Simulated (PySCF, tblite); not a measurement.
# H2Se: deprotonation

What do calculations give for the deprotonation of H2Se (`[SeH2]`)?

Programs: tblite 0.8.0 and PySCF 2.14.0, with routines of our own; each step states its level. All values are computed. Atoms count from 0.

## Step 1: The system as given

3 atoms, charge 0, multiplicity 1; geometry from: start built from the parent or by distance geometry.

## Step 2: Geometry optimisation with GFN2-xTB

What the job is given:

```
{"job": {"kind": "relax", "xc": "GFN2-xTB", "basis": "xTB"}, "charge": 0, "multiplicity": 1}
Se     0.010300     0.593300    -0.005300
H     -1.248600    -0.293200    -0.023000
H      1.261300    -0.305200     0.003200
```

The run is started by

```bash
$ OMP_NUM_THREADS=1 python redox_run.py task.json out
```

One launch serves the whole session: the jobs run in the order shown.

The program printed:

```text
step      E/eV     max force
  0    -113.41803    1.359
  1    -113.46933    1.223
  2    -113.57617    2.353
  3    -113.64645    0.714
  4    -113.67263    0.676
  5    -113.72667    0.074
  6    -113.72708    0.025
  7    -113.72710    0.002
```

The steps of the relaxation:

| step | energy from step 0 (eV) | largest force (eV/Å) |
| --- | --- | --- |
| 0 | 0.0000 | 1.3588 |
| 1 | -0.0513 | 1.2232 |
| 2 | -0.1581 | 2.3530 |
| 3 | -0.2284 | 0.7140 |
| 4 | -0.2546 | 0.6760 |
| 5 | -0.3086 | 0.0739 |
| 6 | -0.3090 | 0.0250 |
| 7 | -0.3091 | 0.0020 |

Distances of close pairs at the start and the end, largest changes first:

| bond | before (Å) | after (Å) | change (Å) |
| --- | --- | --- | --- |
| Se0–H2 | 1.540 | 1.437 | -0.103 |
| Se0–H1 | 1.540 | 1.437 | -0.102 |

The next job starts from the end point, and lists it.

## Step 3: Infrared spectrum with GFN2-xTB

What the job is given:

```
{"job": {"kind": "ir", "xc": "GFN2-xTB", "basis": "xTB"}, "charge": 0, "multiplicity": 1}
Se     0.010777     0.667805    -0.004894
H     -1.022261    -0.331580    -0.020844
H      1.034446    -0.341301     0.000631
```

The program printed:

```text
mode    cm-1     km/mol
  1     988.4     65.43
  2    2094.5    327.57
  3    2121.4    392.46
ZPE 31.128  H(298)-E 41.147  G(298)-E -24.104 kJ/mol  S 218.85 J/(mol K)
```

The strongest bands and the atoms that carry them (share of the mass-weighted mode):

| cm⁻¹ | km/mol | atoms |
| --- | --- | --- |
| 988 | 65.4 | H1 49 %, H2 49 % |
| 2094 | 327.6 | H2 50 %, H1 49 % |
| 2121 | 392.5 | H1 49 %, H2 49 % |

## Step 4: Geometry optimisation at PBE0-D3(BJ)/ma-def2-SVP

What the job is given:

```
{"job": {"xc": "PBE0", "basis": "ma-def2-SVP", "d3": "d3bj", "grid": 1, "kind": "geom"}, "charge": 0, "multiplicity": 1}
Se     0.010777     0.667805    -0.004894
H     -1.022261    -0.331580    -0.020844
H      1.034446    -0.341301     0.000631
```

The program printed:

```text
step   0  E = -2402.16882938  max force = 0.020515
step   1  E = -2402.16952006  max force = 0.009788
step   2  E = -2402.16972928  max force = 0.000719
step   3  E = -2402.16973038  max force = 0.000029
optimisation converged
```

It took 6.9 s on 1 thread of Intel Xeon at 2.50GHz, shared host.

The steps of the relaxation:

| step | energy from step 0 (eV) | largest force component (eV/Å) |
| --- | --- | --- |
| 0 | 0.0000 | 1.0549 |
| 1 | -0.0188 | 0.5033 |
| 2 | -0.0245 | 0.0370 |
| 3 | -0.0245 | 0.0015 |

Close pairs (by a distance rule), those that changed most:

| bond | before (Å) | after (Å) | change (Å) |
| --- | --- | --- | --- |
| Se0–H1 | 1.437 | 1.470 | +0.032 |
| Se0–H2 | 1.437 | 1.470 | +0.032 |

The final coordinates are the input of the step that follows.

| at the end point | value |
| --- | --- |
| point group (found at 0.08 Å tolerance) | C2v |
| rotational constants (GHz, main isotopes) | 244.1, 226.6, 117.5 |
| dipole moment (D) | 1.01 |

## Step 5: Harmonic vibrations (H₂Se): PBE0-D3(BJ)/ma-def2-SVP

What the job is given:

```
{"job": {"xc": "PBE0", "basis": "ma-def2-SVP", "d3": "d3bj", "grid": 2, "kind": "hessian"}, "charge": 0, "multiplicity": 1}
Se     0.010441     0.682453    -0.005542
H     -1.045845    -0.339250    -0.019762
H      1.057926    -0.348354    -0.000895
```

The program printed:

```text
coarse grid: 12280 points
cycle   1  E = -2402.1623799280  dE = -9.617e-01  |g| = 1.571e-01  |ddm| = 1.478e+00
cycle   2  E = -2402.1658474369  dE = -3.468e-03  |g| = 1.014e-01  |ddm| = 3.612e-01
cycle   3  E = -2402.1696146964  dE = -3.767e-03  |g| = 2.762e-02  |ddm| = 1.699e-01
cycle   4  E = -2402.1697289331  dE = -1.142e-04  |g| = 2.941e-03  |ddm| = 2.717e-02
cycle   5  E = -2402.1697302799  dE = -1.347e-06  |g| = 5.963e-04  |ddm| = 3.191e-03
final grid: 23824 points
cycle   6  E = -2402.1696952086  dE = -6.112e-08  |g| = 4.442e-04  |ddm| = 1.097e-03
cycle   7  E = -2402.1696952314  dE = -2.276e-08  |g| = 3.498e-04  |ddm| = 7.119e-04
cycle   8  E = -2402.1696952530  dE = -2.160e-08  |g| = 1.763e-05  |ddm| = 2.755e-04
cycle   9  E = -2402.1696952531  dE = -7.140e-11  |g| = 2.026e-06  |ddm| = 1.572e-05
converged SCF energy = -2402.1696952531

mode    cm-1
  1    1060.2
  2    2463.3
  3    2482.2
ZPE 35.922  H(298)-E 45.915  G(298)-E -19.469 kJ/mol  S 219.30 J/(mol K)
```

Wall time 21 s (1 thread of Intel Xeon at 2.50GHz, shared host).

Zero-point energy 35.92 kJ/mol (xTB gave 31.13).

## Step 6: Single point (H2Se): wB97X-D3(BJ)/ma-def2-TZVP

Geometry: PBE0-D3(BJ)/ma-def2-SVP.

What the job is given:

```
{"job": {"kind": "sp", "xc": "wB97X", "basis": "ma-def2-TZVP", "d3": "d3bj", "grid": 2}, "charge": 0, "multiplicity": 1}
Se     0.010441     0.682453    -0.005542
H     -1.045845    -0.339250    -0.019762
H      1.057926    -0.348354    -0.000895
```

The program printed:

```text
coarse grid: 12280 points
cycle   1  E = -2402.6641515823  dE = -1.018e+00  |g| = 2.897e-01  |ddm| = 1.209e+00
cycle   2  E = -2402.6775612823  dE = -1.341e-02  |g| = 1.593e-01  |ddm| = 2.583e-01
cycle   3  E = -2402.6801975381  dE = -2.636e-03  |g| = 1.609e-02  |ddm| = 7.859e-02
cycle   4  E = -2402.6802899651  dE = -9.243e-05  |g| = 7.892e-03  |ddm| = 2.117e-02
cycle   5  E = -2402.6803076450  dE = -1.768e-05  |g| = 1.510e-03  |ddm| = 8.698e-03
cycle   6  E = -2402.6803090333  dE = -1.388e-06  |g| = 1.770e-04  |ddm| = 3.216e-03
final grid: 23824 points
cycle   7  E = -2402.6803264878  dE = -1.819e-08  |g| = 8.875e-05  |ddm| = 3.954e-04
cycle   8  E = -2402.6803264901  dE = -2.217e-09  |g| = 6.554e-05  |ddm| = 1.167e-04
converged SCF energy = -2402.6803264901
```

It took 2 s on 1 thread of Intel Xeon at 2.50GHz, shared host.

## Step 7: Relaxing the molecule with GFN2-xTB

This step treats HSe−, `[SeH-]`.

What the job is given:

```
{"job": {"kind": "relax", "xc": "GFN2-xTB", "basis": "xTB"}, "charge": -1, "multiplicity": 1}
Se     0.026700     0.676300    -0.010800
H      1.047200    -0.339700    -0.023900
```

The program printed:

```text
step      E/eV     max force
  0    -107.12324    1.147
  1    -107.15292    0.642
  2    -107.16280    0.214
  3    -107.16376    0.025
  4    -107.16378    0.001
```

Along the way:

| step | energy from step 0 (eV) | largest force (eV/Å) |
| --- | --- | --- |
| 0 | 0.0000 | 1.1470 |
| 1 | -0.0297 | 0.6421 |
| 2 | -0.0396 | 0.2136 |
| 3 | -0.0405 | 0.0255 |
| 4 | -0.0405 | 0.0014 |

The bond:

| bond | before (Å) | after (Å) | change (Å) |
| --- | --- | --- | --- |
| Se0–H1 | 1.440 | 1.375 | -0.065 |

The next job starts from the end point, and lists it.

## Step 8: Vibrational analysis with GFN2-xTB

What the job is given:

```
{"job": {"kind": "ir", "xc": "GFN2-xTB", "basis": "xTB"}, "charge": -1, "multiplicity": 1}
Se     0.049789     0.653332    -0.011120
H      1.024091    -0.316696    -0.023614
```

The program printed:

```text
mode    cm-1     km/mol
  1    2468.9    455.92
ZPE 14.767  H(298)-E 23.444  G(298)-E -35.614 kJ/mol  S 198.08 J/(mol K)
```

Which atoms move in the most intense modes:

| cm⁻¹ | km/mol | atoms |
| --- | --- | --- |
| 2469 | 455.9 | H1 99 % |

## Step 9: Optimising the geometry at PBE0-D3(BJ)/ma-def2-SVP

This step treats HSe−, `[SeH-]`.

What the job is given:

```
{"job": {"xc": "PBE0", "basis": "ma-def2-SVP", "d3": "d3bj", "grid": 1, "kind": "geom"}, "charge": -1, "multiplicity": 1}
Se     0.049789     0.653332    -0.011120
H      1.024091    -0.316696    -0.023614
```

The program printed:

```text
step   0  E = -2401.61551829  max force = 0.038413
step   1  E = -2401.62014494  max force = 0.006284
step   2  E = -2401.62032774  max force = 0.001510
step   3  E = -2401.62033787  max force = 0.000089
optimisation converged
```

It took 4.8 s on 1 thread of Intel Xeon at 2.50GHz, shared host.

Step by step:

| step | energy from step 0 (eV) | largest force component (eV/Å) |
| --- | --- | --- |
| 0 | 0.0000 | 1.9753 |
| 1 | -0.1259 | 0.3231 |
| 2 | -0.1309 | 0.0776 |
| 3 | -0.1311 | 0.0046 |

The bond:

| bond | before (Å) | after (Å) | change (Å) |
| --- | --- | --- | --- |
| Se0–H1 | 1.375 | 1.477 | +0.102 |

The end geometry stands in the next job.

| at the end point | value |
| --- | --- |
| point group (found at 0.08 Å tolerance) | Cinfv |
| rotational constants (GHz, main isotopes) | 232.8, 232.8 |

## Step 10: Harmonic vibrations (HSe−): PBE0-D3(BJ)/ma-def2-SVP

What the job is given:

```
{"job": {"xc": "PBE0", "basis": "ma-def2-SVP", "d3": "d3bj", "grid": 2, "kind": "hessian"}, "charge": -1, "multiplicity": 1}
Se     0.013976     0.689258    -0.010827
H      1.060396    -0.352660    -0.023672
```

The program printed:

```text
coarse grid: 9808 points
cycle   1  E = -2401.5661003152  dE = -1.014e+00  |g| = 3.178e-01  |ddm| = 1.233e+00
cycle   2  E = -2401.5574801184  dE =  8.620e-03  |g| = 4.272e-01  |ddm| = 1.461e+00
cycle   3  E = -2401.6199489197  dE = -6.247e-02  |g| = 5.494e-02  |ddm| = 6.850e-01
cycle   4  E = -2401.6203349059  dE = -3.860e-04  |g| = 3.371e-03  |ddm| = 4.218e-02
cycle   5  E = -2401.6203371021  dE = -2.196e-06  |g| = 1.409e-03  |ddm| = 8.258e-03
final grid: 18448 points
cycle   6  E = -2401.6203109849  dE = -1.852e-08  |g| = 1.447e-03  |ddm| = 4.443e-03
cycle   7  E = -2401.6203108775  dE =  1.074e-07  |g| = 1.707e-03  |ddm| = 4.534e-03
cycle   8  E = -2401.6203117362  dE = -8.587e-07  |g| = 1.517e-04  |ddm| = 2.315e-03
cycle   9  E = -2401.6203117409  dE = -4.748e-09  |g| = 6.642e-06  |ddm| = 1.394e-04
cycle  10  E = -2401.6203117409  dE = -2.001e-11  |g| = 1.238e-06  |ddm| = 1.367e-05
converged SCF energy = -2401.6203117409

mode    cm-1
  1    2404.1
ZPE 14.379  H(298)-E 23.056  G(298)-E -36.356 kJ/mol  S 199.27 J/(mol K)
```

Run time: 12 s. Hardware: 1 thread of Intel Xeon at 2.50GHz, shared host.

Zero-point energy 14.38 kJ/mol (xTB gave 14.77).

## Step 11: Single point (HSe−): wB97X-D3(BJ)/ma-def2-TZVP

Geometry: PBE0-D3(BJ)/ma-def2-SVP.

What the job is given:

```
{"job": {"kind": "sp", "xc": "wB97X", "basis": "ma-def2-TZVP", "d3": "d3bj", "grid": 2}, "charge": -1, "multiplicity": 1}
Se     0.013976     0.689258    -0.010827
H      1.060396    -0.352660    -0.023672
```

The program printed:

```text
coarse grid: 9808 points
cycle   1  E = -2402.0768420871  dE = -1.104e+00  |g| = 3.340e-01  |ddm| = 1.058e+00
cycle   2  E = -2402.1160479862  dE = -3.921e-02  |g| = 1.840e-01  |ddm| = 7.458e-01
cycle   3  E = -2402.1256686297  dE = -9.621e-03  |g| = 6.596e-02  |ddm| = 2.409e-01
cycle   4  E = -2402.1260221027  dE = -3.535e-04  |g| = 1.114e-02  |ddm| = 3.757e-02
cycle   5  E = -2402.1260880366  dE = -6.593e-05  |g| = 2.465e-03  |ddm| = 3.356e-02
cycle   6  E = -2402.1260930525  dE = -5.016e-06  |g| = 9.689e-04  |ddm| = 8.495e-03
final grid: 18448 points
cycle   7  E = -2402.1261058779  dE = -5.688e-07  |g| = 5.954e-04  |ddm| = 2.825e-03
cycle   8  E = -2402.1261059816  dE = -1.037e-07  |g| = 4.855e-04  |ddm| = 1.211e-03
cycle   9  E = -2402.1261060100  dE = -2.836e-08  |g| = 6.926e-05  |ddm| = 3.254e-04
cycle  10  E = -2402.1261060177  dE = -7.730e-09  |g| = 2.566e-05  |ddm| = 4.024e-04
converged SCF energy = -2402.1261060177
```

It took 2 s on 1 thread of Intel Xeon at 2.50GHz, shared host.

## Step 12: Single point (H2Se): wB97X-D3(BJ)/ma-def2-TZVP in methanol

Geometry: PBE0-D3(BJ)/ma-def2-SVP.

What the job is given:

```
{"job": {"kind": "sp", "xc": "wB97X", "basis": "ma-def2-TZVP", "d3": "d3bj", "grid": 2, "solvent": "methanol"}, "charge": 0, "multiplicity": 1}
Se     0.010441     0.682453    -0.005542
H     -1.045845    -0.339250    -0.019762
H      1.057926    -0.348354    -0.000895
```

The program printed:

```text
final grid: 23824 points
cycle   1  E = -2402.6839821220  dE = -3.784e-04  |g| = 8.946e-03  |ddm| = 5.444e-02
cycle   2  E = -2402.6840259525  dE = -4.383e-05  |g| = 4.586e-03  |ddm| = 2.211e-02
cycle   3  E = -2402.6840325029  dE = -6.550e-06  |g| = 2.204e-03  |ddm| = 6.702e-03
cycle   4  E = -2402.6840345432  dE = -2.040e-06  |g| = 4.354e-04  |ddm| = 4.820e-03
cycle   5  E = -2402.6840347135  dE = -1.703e-07  |g| = 5.498e-05  |ddm| = 1.692e-03
cycle   6  E = -2402.6840347165  dE = -3.035e-09  |g| = 5.093e-06  |ddm| = 2.295e-04
converged SCF energy = -2402.6840347165
```

Run time: 3.1 s. Hardware: 1 thread of Intel Xeon at 2.50GHz, shared host.

## Step 13: Single point (HSe−): wB97X-D3(BJ)/ma-def2-TZVP in methanol

Geometry: PBE0-D3(BJ)/ma-def2-SVP.

What the job is given:

```
{"job": {"kind": "sp", "xc": "wB97X", "basis": "ma-def2-TZVP", "d3": "d3bj", "grid": 2, "solvent": "methanol"}, "charge": -1, "multiplicity": 1}
Se     0.013976     0.689258    -0.010827
H      1.060396    -0.352660    -0.023672
```

The program printed:

```text
final grid: 18448 points
cycle   1  E = -2402.2253648809  dE = -2.863e-03  |g| = 2.675e-02  |ddm| = 1.949e-01
cycle   2  E = -2402.2256875632  dE = -3.227e-04  |g| = 1.872e-02  |ddm| = 8.309e-02
cycle   3  E = -2402.2257462758  dE = -5.871e-05  |g| = 4.384e-03  |ddm| = 1.723e-02
cycle   4  E = -2402.2257582076  dE = -1.193e-05  |g| = 1.316e-03  |ddm| = 1.532e-02
cycle   5  E = -2402.2257592554  dE = -1.048e-06  |g| = 8.444e-05  |ddm| = 5.583e-03
cycle   6  E = -2402.2257592639  dE = -8.504e-09  |g| = 1.577e-05  |ddm| = 3.540e-04
converged SCF energy = -2402.2257592639
```

It took 1.8 s on 1 thread of Intel Xeon at 2.50GHz, shared host.

## Step 14: Deprotonation: wB97X-D3(BJ)/ma-def2-TZVP

This step combines the energies above: geometries from PBE0-D3(BJ)/ma-def2-SVP, zero-point and thermal terms from PBE0-D3(BJ)/ma-def2-SVP.

What the job is given:

```
{"job": {"kind": "ac", "geom": {"xc": "PBE0", "basis": "ma-def2-SVP", "d3": "d3bj", "grid": 1}, "hess": 1, "level": {"xc": "wB97X", "basis": "ma-def2-TZVP", "d3": "d3bj", "solvents": ["methanol"]}}, "charge": 0, "multiplicity": 1}
Se     0.010441     0.682453    -0.005542
H     -1.045845    -0.339250    -0.019762
H      1.057926    -0.348354    -0.000895
```

Output (the driver's rows laid out field by field):

```text
deprotonation site by site, wB97X-D3(BJ)/ma-def2-TZVP // PBE0-D3(BJ)/ma-def2-SVP

row 1
  formula                 HSe
  charge                  -1
  multiplicity            1
  smiles                  [SeH-]
  kept                    yes
  pieces                  1
  point_group             Cinfv
  atom                    0
  element                 Se
  electronic              1455.11
  enthalpy                1438.44
  free_energy             1411.93
  solution                methanol 1160.03
  share_gas               1.0
  share_solution          methanol 1.0
```

Energy needed to remove a proton (kJ/mol, gas phase, 298 K for the thermal columns):

| site | product | electronic | enthalpy | free energy |
| --- | --- | --- | --- | --- |
| Se0 | [SeH-] | 1455.1 | 1438.4 | 1411.9 |

Free energies in a continuum (kJ/mol, same sign; the bare proton is left unsolvated, so these are no solution acidities or basicities): methanol: Se0 1160.0.

## Step 15: Results

```
                                            quantity                       value
           strongest single infrared mode (GFN2-xTB)       2121 cm⁻¹, 392 km/mol
                        zero-point energy (GFN2-xTB)                7.4 kcal/mol
                                         point group                         C2v
                rotational constants (main isotopes)  244.06, 226.58, 117.50 GHz
ΔH of deprotonation, Se0 (wB97X-D3(BJ)/ma-def2-TZVP)               1438.4 kJ/mol
```

No mode is imaginary among the 3: a minimum at this level. The strongest single mode, at 2121 cm⁻¹, moves mainly H1 and H2. GFN2-xTB is a fitted tight-binding method: band positions and strengths are rough. Its intensities can rank the bands wrongly. The optimisation took 3 steps and gained 0.025 eV; among the close pairs (by a distance rule), Se0–H1 changed most, from 1.437 to 1.470 Å (PBE0/ma-def2-SVP). Steps that list no spin-orbit terms leave them out, which matters at and beside the heavy atoms. The ΔH of deprotonation at Se0 is 1438.4 kJ/mol at wB97X-D3(BJ)/ma-def2-TZVP; zero-point and thermal terms move it by -16.7 kJ/mol from the electronic value.
